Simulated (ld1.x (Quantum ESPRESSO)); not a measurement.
# Pseudopotential generation for Os: TM, PBE, part 2 of 2

Task: generate the file, and judge it by its errors in other configurations, its logarithmic derivatives, its ghosts and its cutoff.

ld1.x (Quantum ESPRESSO) 7.5; PBE, scalar-relativistic. The steps go on from the part before.

### Step 3. Testing the new file in other configurations

File Os.test.in:

```
 &input
   title='Os', zed=76., rel=1, dft='PBE', iswitch=2,
   config='[Xe] 4f14 5d6 6s2 6p0'
 /
 &test
   file_pseudo='Os.UPF', nconf=8,
   configts(1)='5d6 6s2 6p0',
   configts(2)='5d6 6s1 6p0',
   configts(3)='5d6 6s0 6p0',
   configts(4)='5d5 6s0 6p0',
   configts(5)='5d6 6s0 6p2',
   configts(6)='5d4 6s0 6p0',
   configts(7)='5d7 6s0 6p0',
   configts(8)='5d7 6s1 6p0'
 /
```

Run with:

```bash
$ ld1.x < Os.test.in > Os.test.out
```

Os.test.out, the pseudopotential blocks, each with the warnings that came before it:

```text
     Warning: n=2, l=1 expected 0 nodes, found 2
     ---------------------- Testing the pseudopotential ----------------------

     Os
     scalar relativistic calculation

     atomic number is 76.00   valence charge is  8.00
     dft =PBE   lsd =0 sic =0 latt =0  beta=0.20 tr2=1.0E-14
     mesh =1275 r(mesh) =  98.91557 xmin = -7.00 dx = 0.01250

     n l     nl             e AE (Ry)        e PS (Ry)    De AE-PS (Ry)
     3 2     5D   1( 6.00)       -0.45972       -0.45972       -0.00000
     1 0     6S   1( 2.00)       -0.45176       -0.45176        0.00000
     2 1     6P   1( 0.00)       -0.09329       -0.09329        0.00000

     eps = 4.1E-15  iter =  8

     Etot =  -34507.716204 Ry,  -17253.858102 Ha, -469501.397053 eV
     Etotps =   -64.629437 Ry,     -32.314718 Ha,    -879.328285 eV

     Ekin =      24.074485 Ry,      12.037242 Ha,     327.550055 eV
     Encl =     -74.790985 Ry,     -37.395493 Ha,   -1017.583191 eV
     Ehrt =      27.792903 Ry,      13.896452 Ha,     378.141710 eV
     Ecxc =     -42.787323 Ry,     -21.393662 Ha,    -582.151192 eV
     (Ecc =     -34.116090 Ry,     -17.058045 Ha,    -464.173048 eV)
     Epseu=       1.081484 Ry,       0.540742 Ha,      14.714333 eV

     ---------------------- End of pseudopotential test ----------------------

     ---------------------- Testing the pseudopotential ----------------------

     Os
     scalar relativistic calculation

     atomic number is 76.00   valence charge is  8.00
     dft =PBE   lsd =0 sic =0 latt =0  beta=0.20 tr2=1.0E-14
     mesh =1275 r(mesh) =  98.91557 xmin = -7.00 dx = 0.01250

     n l     nl             e AE (Ry)        e PS (Ry)    De AE-PS (Ry)
     3 2     5D   1( 6.00)       -1.03916       -1.03763       -0.00152
     1 0     6S   1( 1.00)       -0.96585       -0.96730        0.00145
     2 1     6P   1( 0.00)       -0.52175       -0.52175        0.00000

     eps = 3.0E-16  iter = 10

     Etot =  -34507.012330 Ry,  -17253.506165 Ha, -469491.820349 eV
     Etotps =   -63.924658 Ry,     -31.962329 Ha,    -869.739274 eV
     dEtot_ae =       0.703875 Ry
     dEtot_ps =       0.704779 Ry,   Delta E=      -0.000904 Ry

     Ekin =      24.660260 Ry,      12.330130 Ha,     335.519926 eV
     Encl =     -70.231185 Ry,     -35.115592 Ha,    -955.543948 eV
     Ehrt =      23.410855 Ry,      11.705428 Ha,     318.520913 eV
     Ecxc =     -42.407882 Ry,     -21.203941 Ha,    -576.988632 eV
     (Ecc =     -34.116090 Ry,     -17.058045 Ha,    -464.173048 eV)
     Epseu=       0.643295 Ry,       0.321647 Ha,       8.752468 eV

     ---------------------- End of pseudopotential test ----------------------

     ---------------------- Testing the pseudopotential ----------------------

     Os
     scalar relativistic calculation

     atomic number is 76.00   valence charge is  8.00
     dft =PBE   lsd =0 sic =0 latt =0  beta=0.20 tr2=1.0E-14
     mesh =1275 r(mesh) =  98.91557 xmin = -7.00 dx = 0.01250

     n l     nl             e AE (Ry)        e PS (Ry)    De AE-PS (Ry)
     3 2     5D   1( 6.00)       -1.68483       -1.68260       -0.00223
     1 0     6S   1( 0.00)       -1.52855       -1.53281        0.00426
     2 1     6P   1( 0.00)       -1.01023       -1.01023        0.00000

     eps = 1.5E-16  iter =  7

     Etot =  -34505.769134 Ry,  -17252.884567 Ha, -469474.905810 eV
     Etotps =   -62.678335 Ry,     -31.339167 Ha,    -852.782191 eV
     dEtot_ae =       1.947070 Ry
     dEtot_ps =       1.951102 Ry,   Delta E=      -0.004031 Ry

     Ekin =      25.246072 Ry,      12.623036 Ha,     343.490311 eV
     Encl =     -65.047438 Ry,     -32.523719 Ha,    -885.015482 eV
     Ehrt =      19.115180 Ry,       9.557590 Ha,     260.075273 eV
     Ecxc =     -41.992149 Ry,     -20.996075 Ha,    -571.332294 eV
     (Ecc =     -34.116090 Ry,     -17.058045 Ha,    -464.173048 eV)

     ---------------------- End of pseudopotential test ----------------------

     ---------------------- Testing the pseudopotential ----------------------

     Os
     scalar relativistic calculation

     atomic number is 76.00   valence charge is  8.00
     dft =PBE   lsd =0 sic =0 latt =0  beta=0.20 tr2=1.0E-14
     mesh =1275 r(mesh) =  98.91557 xmin = -7.00 dx = 0.01250

     n l     nl             e AE (Ry)        e PS (Ry)    De AE-PS (Ry)
     3 2     5D   1( 5.00)       -2.57129       -2.58154        0.01025  !
     1 0     6S   1( 0.00)       -2.23706       -2.24310        0.00603  !
     2 1     6P   1( 0.00)       -1.62213       -1.62213        0.00000

     eps = 3.8E-15  iter =  7

     Etot =  -34503.648948 Ry,  -17251.824474 Ha, -469446.059215 eV
     Etotps =   -60.554726 Ry,     -30.277363 Ha,    -823.889017 eV
     dEtot_ae =       4.067256 Ry
     dEtot_ps =       4.074711 Ry,   Delta E=      -0.007455 Ry

     Ekin =      22.936598 Ry,      11.468299 Ha,     312.068314 eV
     Encl =     -56.487128 Ry,     -28.243564 Ha,    -768.546531 eV
     Ehrt =      14.013161 Ry,       7.006580 Ha,     190.658762 eV
     Ecxc =     -41.017356 Ry,     -20.508678 Ha,    -558.069562 eV
     (Ecc =     -34.116090 Ry,     -17.058045 Ha,    -464.173048 eV)

     ---------------------- End of pseudopotential test ----------------------

     BEWARE! Errors in PS-KS equations
     Warning: n=1, l=0 expected 0 nodes, found 3
     Warning: n=3, l=2 expected 0 nodes, found 1
     ---------------------- Testing the pseudopotential ----------------------

     Os
     scalar relativistic calculation

     atomic number is 76.00   valence charge is  8.00
     dft =PBE   lsd =0 sic =0 latt =0  beta=0.20 tr2=1.0E-14
     mesh =1275 r(mesh) =  98.91557 xmin = -7.00 dx = 0.01250

     n l     nl             e AE (Ry)        e PS (Ry)    De AE-PS (Ry)
     3 2     5D   1( 6.00)       -0.68651       -0.87759        0.19108  !
     1 0     6S   1( 0.00)       -0.61347       -0.61347        0.00000
     2 1     6P   1( 2.00)       -0.20604       -0.20604        0.00000

     eps = 1.3E-25  iter =  6

     Etot =  -34506.947840 Ry,  -17253.473920 Ha, -469490.942921 eV
     Etotps =   -39.793708 Ry,     -19.896854 Ha,    -541.420973 eV
     dEtot_ae =       0.768365 Ry
     dEtot_ps =      24.835729 Ry,   Delta E=     -24.067365 Ry

     Ekin =      -5.677618 Ry,      -2.838809 Ha,     -77.247925 eV
     Encl =       0.000000 Ry,       0.000000 Ha,       0.000000 eV
     Ehrt =       0.000000 Ry,       0.000000 Ha,       0.000000 eV
     Ecxc =     -34.116090 Ry,     -17.058045 Ha,    -464.173048 eV
     (Ecc =     -34.116090 Ry,     -17.058045 Ha,    -464.173048 eV)

     ---------------------- End of pseudopotential test ----------------------

     ---------------------- Testing the pseudopotential ----------------------

     Os
     scalar relativistic calculation

     atomic number is 76.00   valence charge is  8.00
     dft =PBE   lsd =0 sic =0 latt =0  beta=0.20 tr2=1.0E-14
     mesh =1275 r(mesh) =  98.91557 xmin = -7.00 dx = 0.01250

     n l     nl             e AE (Ry)        e PS (Ry)    De AE-PS (Ry)
     3 2     5D   1( 4.00)       -3.53974       -3.57464        0.03490  !
     1 0     6S   1( 0.00)       -3.00644       -3.00644        0.00000
     2 1     6P   1( 0.00)       -2.29967       -2.29967        0.00000

     eps = 2.2E-17  iter =  7

     Etot =  -34500.600339 Ry,  -17250.300170 Ha, -469404.580772 eV
     Etotps =   -57.483911 Ry,     -28.741955 Ha,    -782.108447 eV
     dEtot_ae =       7.115865 Ry
     dEtot_ps =       7.145526 Ry,   Delta E=      -0.029661 Ry

     Ekin =      19.850441 Ry,       9.925220 Ha,     270.079005 eV
     Encl =     -46.851036 Ry,     -23.425518 Ha,    -637.440825 eV
     Ehrt =       9.397563 Ry,       4.698781 Ha,     127.860355 eV
     Ecxc =     -39.880878 Ry,     -19.940439 Ha,    -542.606981 eV
     (Ecc =     -34.116090 Ry,     -17.058045 Ha,    -464.173048 eV)

     ---------------------- End of pseudopotential test ----------------------

     ---------------------- Testing the pseudopotential ----------------------

     Os
     scalar relativistic calculation

     atomic number is 76.00   valence charge is  8.00
     dft =PBE   lsd =0 sic =0 latt =0  beta=0.20 tr2=1.0E-14
     mesh =1275 r(mesh) =  98.91557 xmin = -7.00 dx = 0.01250

     n l     nl             e AE (Ry)        e PS (Ry)    De AE-PS (Ry)
     3 2     5D   1( 7.00)       -0.89997       -0.89525       -0.00471
     1 0     6S   1( 0.00)       -0.89341       -0.89874        0.00533  !
     2 1     6P   1( 0.00)       -0.47819       -0.47819        0.00000

     eps = 3.5E-15  iter =  7

     Etot =  -34507.051868 Ry,  -17253.525934 Ha, -469492.358302 eV
     Etotps =   -63.957013 Ry,     -31.978507 Ha,    -870.179495 eV
     dEtot_ae =       0.664336 Ry
     dEtot_ps =       0.672424 Ry,   Delta E=      -0.008088 Ry

     Ekin =      26.776134 Ry,      13.388067 Ha,     364.307869 eV
     Encl =     -72.342923 Ry,     -36.171462 Ha,    -984.275614 eV
     Ehrt =      24.389088 Ry,      12.194544 Ha,     331.830451 eV
     Ecxc =     -42.779313 Ry,     -21.389656 Ha,    -582.042201 eV
     (Ecc =     -34.116090 Ry,     -17.058045 Ha,    -464.173048 eV)

     ---------------------- End of pseudopotential test ----------------------

     ---------------------- Testing the pseudopotential ----------------------

     Os
     scalar relativistic calculation

     atomic number is 76.00   valence charge is  8.00
     dft =PBE   lsd =0 sic =0 latt =0  beta=0.20 tr2=1.0E-14
     mesh =1275 r(mesh) =  98.91557 xmin = -7.00 dx = 0.01250

     n l     nl             e AE (Ry)        e PS (Ry)    De AE-PS (Ry)
     3 2     5D   1( 7.00)       -0.34575       -0.34288       -0.00287
     1 0     6S   1( 1.00)       -0.39912       -0.40224        0.00312
     2 1     6P   1( 0.00)       -0.07264       -0.07264        0.00000

     eps = 8.2E-16  iter =  9

     Etot =  -34507.692899 Ry,  -17253.846450 Ha, -469501.079967 eV
     Etotps =   -64.602470 Ry,     -32.301235 Ha,    -878.961378 eV
     dEtot_ae =       0.023305 Ry
     dEtot_ps =       0.026967 Ry,   Delta E=      -0.003662 Ry

     Ekin =      25.972498 Ry,      12.986249 Ha,     353.373833 eV
     Encl =     -76.611095 Ry,     -38.305547 Ha,   -1042.347045 eV
     Ehrt =      28.633909 Ry,      14.316954 Ha,     389.584177 eV
     Ecxc =     -43.093060 Ry,     -21.546530 Ha,    -586.310944 eV
     (Ecc =     -34.116090 Ry,     -17.058045 Ha,    -464.173048 eV)
     Epseu=       0.495278 Ry,       0.247639 Ha,       6.738600 eV

     ---------------------- End of pseudopotential test ----------------------
```

1 test gave no usable energy difference (5d6 6s0 6p2).

The tests as a table, with energies relative to 5d6 6s2 6p0.

```csv
valence configuration,charge,ΔE all-electron (eV),error AE − PS (meV)
5d6 6s1 6p0,+1,9.577,-12
5d6 6s0 6p0,+2,26.491,-55
5d5 6s0 6p0,+3,55.338,-101
5d4 6s0 6p0,+4,96.816,-404
5d7 6s0 6p0,+1,9.039,-110
5d7 6s1 6p0,0,0.317,-50
```

### Step 4. Logarithmic derivatives

Taken from the files of the generation run. The phase is arctan(r·u′/u) with u = r·R, unwrapped, with energies in Ry. A pole is an energy at which the radial function vanishes at the test radius. The pseudo phase is shifted by a multiple of π to meet the all-electron one at the reference energy. Levels narrower than the energy grid can be missing from the poles. The last column is the largest difference on the grid between −1 and +1 Ry.

```tsv
channel	radius (bohr)	reference (Ry)	poles AE	poles PS	window around the reference with phases within 0.05 rad (Ry)	largest difference near zero (rad)
s	2.97	-0.45	0.88	0.85	below 2.4	0.005
p	2.97	-0.09	2.22	-0.63, 2.36	-0.5 to 4.3	3.101
d	2.97	-0.46	-0.20, 4.57	-0.20, 4.53	the whole range	0.001
```

Phases (rad) along the scan:

```csv
E (Ry),p AE,p PS,s AE,s PS
-2.00,1.308,4.440,1.246,1.246
-1.52,1.259,4.389,1.143,1.142
-1.04,1.178,4.300,0.867,0.866
-0.56,1.010,1.075,-0.273,-0.273
-0.08,0.511,0.511,-1.230,-1.231
0.40,-0.695,-0.672,-1.467,-1.470
0.88,-1.246,-1.226,-1.571,-1.576
1.36,-1.430,-1.414,-1.639,-1.648
1.84,-1.522,-1.507,-1.698,-1.717
2.32,-1.582,-1.567,-1.766,-1.810
2.80,-1.631,-1.613,-1.865,-2.000
3.28,-1.678,-1.657,-2.064,-2.752
3.76,-1.733,-1.705,-2.678,-4.152
4.24,-1.813,-1.770,-3.884,-4.484
4.72,-1.963,-1.879,-4.334,-4.602
```

### Step 5. Cutoff and ghost test in a Bessel basis

This step uses the generator's waves and projectors in a separate script. Basis: spherical Bessel functions vanishing at 20 bohr, q² up to the cutoff; potential fixed at the reference.

All-electron valence levels (Ry): 6s -0.4518, 6p -0.0933, 5d -0.4597. The lowest levels of each channel (Ry) by cutoff; the last column sums, over occupied levels, occupation times the distance from the level at 400 Ry. A positive value at high cutoff is not a bound level.

```csv
cutoff (Ry),s #1,s #2,p #1,p #2,d #1,f #1,Σ f·Δε (mRy)
8,-1.5034,-0.4447,-2.7185,-0.0452,-0.0508,0.1127,2467.7
12,-2.8688,-0.4489,-3.3702,-0.0773,-0.2156,0.1127,1470.7
15,-3.2574,-0.4505,-3.6319,-0.0969,-0.2938,0.1127,998.0
21,-3.6194,-0.4516,-3.7734,-0.1129,-0.4182,0.1127,249.8
30,-3.6534,-0.4517,-3.8069,-0.1198,-0.4548,0.1127,29.6
35,-3.6536,-0.4517,-3.8072,-0.1202,-0.4588,0.1127,5.5
45,-3.6546,-0.4517,-3.8077,-0.1202,-0.4594,0.1127,2.1
55,-3.6555,-0.4518,-3.8083,-0.1202,-0.4595,0.1127,1.1
60,-3.6557,-0.4518,-3.8084,-0.1202,-0.4596,0.1127,0.7
80,-3.6558,-0.4518,-3.8085,-0.1203,-0.4597,0.1127,0.0
400,-3.6559,-0.4518,-3.8087,-0.1203,-0.4597,0.1127,0.0
```

The sum stays within 10 mRy from 35 Ry and within 1 mRy from 60 Ry. The sum leaves out empty levels, which can need more. Ghost test: ghost states, bound below the all-electron valence or empty levels of the same l: p at -51.8 eV, s at -49.7 eV.

### Step 6. Outcome

This closing draws on all 2 parts.

| quantity | value |
| --- | --- |
| cutoffs for 10 and 1 mRy, occupied levels | 35 Ry and 60 Ry |
| bound ghosts | p at -51.82 eV, s at -49.74 eV |
| largest test error (AE − PS) | -404 meV, for 5d4 6s0 6p0 (1 test unsolved) |
| largest phase difference near zero energy, channels read | 3.101 rad |

A bound ghost (p, s) makes it unfit for use: electrons can fall into a state that the atom doesn't have. Close by lies the frozen 5p level (-50.8 eV). By total energies transferability is poor: the largest error is 404 meV on 96.8 eV, for 5d4 6s0 6p0. That test lies far up in energy; among those under 40 eV, nearer to bonding, the largest error is 110 meV. Of the tests 1 gave no usable energy difference, which is a warning in itself. By its cutoff, 35 Ry for the looser tolerance, it is soft on the atom at that tolerance. The slowest occupied level is 5d: taken alone it needs 35 Ry to come within 1 mRy, against 18 Ry for 6s. Of the channels read, p scatters worst near zero energy, by up to 3.10 rad. A step near π is an extra or missing state, not a misfit of shape. The pseudo curves have a pole with no partner nearby in the atom's: p at -0.63 Ry. These are tests on the free atom; a crystal test is still owed.

Cost: the run behind this took 1.6 s on one thread of Arm Neoverse V2. The machine was shared with other jobs, which can slow a run.
